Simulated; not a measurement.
# [SnH5]- (SnH₅−): geometry optimisation

The task: find the minimum of [SnH5]- (SnH₅−) nearest to the start.

Program: an electronic-structure code. Level of theory: RHF-MP2, frozen core/def2-TZVPD. These are calculated values, not measurements.

### 1 Starting geometry

6 atoms, charge -1, spin multiplicity 1.

Atoms are counted from 1 here; the program's logs count them from 0.

Bond lengths: Sn1–H2 1.894 Å, Sn1–H3 1.894 Å, Sn1–H4 1.793 Å, Sn1–H5 1.793 Å, Sn1–H6 1.793 Å. Angles: H2–Sn1–H3 179.8°, H2–Sn1–H4 90.1°, H2–Sn1–H5 90.0°, H2–Sn1–H6 90.0°, H3–Sn1–H4 90.0°, H3–Sn1–H5 89.8°, H3–Sn1–H6 90.2°, H4–Sn1–H5 120.0°, H4–Sn1–H6 120.0°, H5–Sn1–H6 120.0°.

Geometry (Å):

```
Sn    0.0003   -0.0010    0.0000
H    -0.0207   -0.0070    1.8934
H     0.0202    0.0112   -1.8938
H     1.7930    0.0112    0.0182
H    -0.9069    1.5450   -0.0044
H    -0.8859   -1.5593   -0.0133
```

### 2 Relaxation

Input file input.yaml:

```yaml
crystal:
  periodic: [false, false, false]
  atoms:
    - { symbol: Sn, position_ang: [0.000302, -0.001014, -1.7e-05] }
    - { symbol: H, position_ang: [-0.020726, -0.007048, 1.893379] }
    - { symbol: H, position_ang: [0.020249, 0.011221, -1.89384] }
    - { symbol: H, position_ang: [1.792957, 0.011179, 0.018162] }
    - { symbol: H, position_ang: [-0.906889, 1.545004, -0.0044] }
    - { symbol: H, position_ang: [-0.885904, -1.559332, -0.013284] }
total_charge: -1
basis:
  gaussian: { orbitals: def2-TZVPD }
hamiltonian:
  xc: hf
output:
  forces: true
correlation:
  method: mp2
relax:
  f_tol: 0.003
  max_steps: 120
```

On the command line:

```sh
$ dft run input.yaml --threads 1 --pin off --max-ram 2560MiB --backend cpu --events-out ev --progress --plain --runs-dir out
```

The program printed:

```text
Warning: RAYON_NUM_THREADS=1 ignored (pool sized by the plan → 1); use --threads N
The last accepted step is kept in <dir> (removed where the run ends without a failure and the disk answers)
Engine: dft, aarch64-unknown-linux-gnu
Functional definition: HF
  exchange = exact_x
  correlation = 0
these checks for a lower state are left out or cut short: cluster_reference
1023 factors; integrals over basis functions are off by at most 4.8e-4 eV
mean field evaluation 1: about -5881.2973 eV, gradient 1.6e1 eV
mean field evaluation 2: about -5881.2977 eV, gradient 1.6e1 eV
mean field evaluation 4: about -5882.1994 eV, gradient 1.5e0 eV
mean field evaluation 8: about -5882.2111 eV, gradient 5.3e-6 eV
mean field -5882.21111728 eV, -216.1672714542 hartree, gradient 6.5e-6 eV, S^2 0.000000; 0 other end points of the search recorded, 0 dependent functions left out
4 core orbitals not correlated: weight in the atoms' cores, before any rotation towards them, 1.000 or more for the frozen orbitals, at most 0.000 for the correlated occupied ones
reference -5882.21111728 eV, -216.1672714542 hartree; 10, 10 occupied and 87, 87 virtual orbitals, 1023 factors
second order -9.99853917 eV of doubles, -0.00000000 eV of singles
the calculation of the forces begins
relax step   1: F+E_penalty+E_count = -5892.20965645 eV  Δ(F+E_penalty+E_count) = +0.000e0 eV  max|allowed force component| = 5.675e-1 eV/Å  Δτ_max = 0.0000 Å  (35 SCF iters, accepted)
these checks for a lower state are left out or cut short: starts, cluster_reference, orbital_swaps, neighbouring_geometries, increment
1023 factors; integrals over basis functions are off by at most 3.3e-4 eV
mean field evaluation 16: about -5882.0410 eV, gradient 9.0e-7 eV
mean field -5882.04095513 eV, -216.1610181105 hartree, gradient 3.6e-6 eV, S^2 0.000000; 0 other end points of the search recorded, 0 dependent functions left out
4 core orbitals not correlated: weight in the atoms' cores, before any rotation towards them, 1.000 or more for the frozen orbitals, at most 0.000 for the correlated occupied ones
reference -5882.04095513 eV, -216.1610181105 hartree; 10, 10 occupied and 87, 87 virtual orbitals, 1023 factors
second order -10.13197132 eV of doubles, -0.00000000 eV of singles
the calculation of the forces begins
relax step   2: F+E_penalty+E_count = -5892.17292645 eV  Δ(F+E_penalty+E_count) = +3.673e-2 eV  max|allowed force component| = 7.548e-1 eV/Å  Δτ_max = 0.1087 Å  (36 SCF iters, rejected (line search))
these checks for a lower state are left out or cut short: starts, cluster_reference, orbital_swaps, neighbouring_geometries, increment
1023 factors; integrals over basis functions are off by at most 4.0e-4 eV
mean field -5882.21133953 eV, -216.1672796217 hartree, gradient 2.6e-6 eV, S^2 0.000000; 0 other end points of the search recorded, 0 dependent functions left out
4 core orbitals not correlated: weight in the atoms' cores, before any rotation towards them, 1.000 or more for the frozen orbitals, at most 0.000 for the correlated occupied ones
reference -5882.21133953 eV, -216.1672796217 hartree; 10, 10 occupied and 87, 87 virtual orbitals, 1023 factors
second order -10.05623045 eV of doubles, -0.00000000 eV of singles
the calculation of the forces begins
relax step   3: F+E_penalty+E_count = -5892.26756998 eV  Δ(F+E_penalty+E_count) = -5.791e-2 eV  max|allowed force component| = 5.373e-2 eV/Å  Δτ_max = 0.0540 Å  (33 SCF iters, accepted)
these checks for a lower state are left out or cut short: starts, cluster_reference, orbital_swaps, neighbouring_geometries, increment
1023 factors; integrals over basis functions are off by at most 4.1e-4 eV
mean field evaluation 32: about -5882.2160 eV, gradient 8.6e-7 eV
mean field -5882.21604767 eV, -216.1674526426 hartree, gradient 5.4e-6 eV, S^2 0.000000; 0 other end points of the search recorded, 0 dependent functions left out
4 core orbitals not correlated: weight in the atoms' cores, before any rotation towards them, 1.000 or more for the frozen orbitals, at most 0.000 for the correlated occupied ones
reference -5882.21604767 eV, -216.1674526426 hartree; 10, 10 occupied and 87, 87 virtual orbitals, 1023 factors
second order -10.05232132 eV of doubles, -0.00000000 eV of singles
the calculation of the forces begins
relax step   4: F+E_penalty+E_count = -5892.26836899 eV  Δ(F+E_penalty+E_count) = -7.990e-4 eV  max|allowed force component| = 1.109e-3 eV/Å  Δτ_max = 0.0114 Å  (29 SCF iters, accepted)
these checks for a lower state are left out or cut short: cluster_reference
1023 factors; integrals over basis functions are off by at most 4.1e-4 eV
mean field -5882.21604767 eV, -216.1674526426 hartree, gradient 5.4e-6 eV, S^2 0.000000; 1 other end points of the search recorded, 0 dependent functions left out
4 core orbitals not correlated: weight in the atoms' cores, before any rotation towards them, 1.000 or more for the frozen orbitals, at most 0.000 for the correlated occupied ones
reference -5882.21604767 eV, -216.1674526426 hartree; 10, 10 occupied and 87, 87 virtual orbitals, 1023 factors
second order -10.05232132 eV of doubles, -0.00000000 eV of singles
the calculation of the forces begins
Total energy: -5892.26836899 eV, -216.5368686374 hartree
Atom 0 at     0.000006    -0.000030    -0.000014 Å, force    -0.000042     0.000249     0.000096 eV/Å
Atom 1 at    -0.019581    -0.007529     1.859762 Å, force     0.000178     0.000233    -0.000030 eV/Å
Atom 2 at     0.019534     0.007901    -1.859796 Å, force    -0.000069    -0.000926     0.000167 eV/Å
Atom 3 at     1.740834     0.011601     0.018285 Å, force     0.000962     0.000038     0.000112 eV/Å
Atom 4 at    -0.880746     1.501706    -0.003313 Å, force    -0.000629     0.001109     0.000543 eV/Å
Atom 5 at    -0.860058    -1.513638    -0.014925 Å, force    -0.000400    -0.000702    -0.000888 eV/Å
Dipole moment:     0.000020    -0.000129    -0.000028 e Å
Checks for a lower state left out: cluster_reference
```

Run time: 21 s. Hardware: 1 thread of Arm Neoverse V1, shared host; peak memory 0.23 GiB.

Energy and force along the way: (the energy doesn't fall at every step)

| step | energy from step 1 (eV) | largest force component (eV/Å) |
| --- | --- | --- |
| 1 | 0.0000 | 0.5675 |
| 2 | 0.0367 | 0.7548 |
| 3 | -0.0579 | 0.0537 |
| 4 | -0.0587 | 0.0011 |

Bonds that changed most:

```csv
bond,before (Å),after (Å),change (Å)
Sn1–H4,1.793,1.741,-0.052
Sn1–H6,1.793,1.741,-0.052
Sn1–H5,1.793,1.741,-0.052
Sn1–H3,1.894,1.860,-0.034
Sn1–H2,1.894,1.860,-0.034
```

### 3 Results

```
             quantity      value
        energy gained  0.0587 eV
root mean square move    0.042 Å
```

What this shows: Bond lengths: Sn1–H2 1.860 Å, Sn1–H3 1.860 Å, Sn1–H4 1.741 Å, Sn1–H5 1.741 Å, Sn1–H6 1.741 Å. Angles: H2–Sn1–H3 180.0°, H2–Sn1–H4 90.0°, H2–Sn1–H5 90.0°, H2–Sn1–H6 90.0°, H3–Sn1–H4 90.0°, H3–Sn1–H5 90.0°, H3–Sn1–H6 90.0°, H4–Sn1–H5 120.0°, H4–Sn1–H6 120.0°, H5–Sn1–H6 120.0°. No frequencies were computed here.
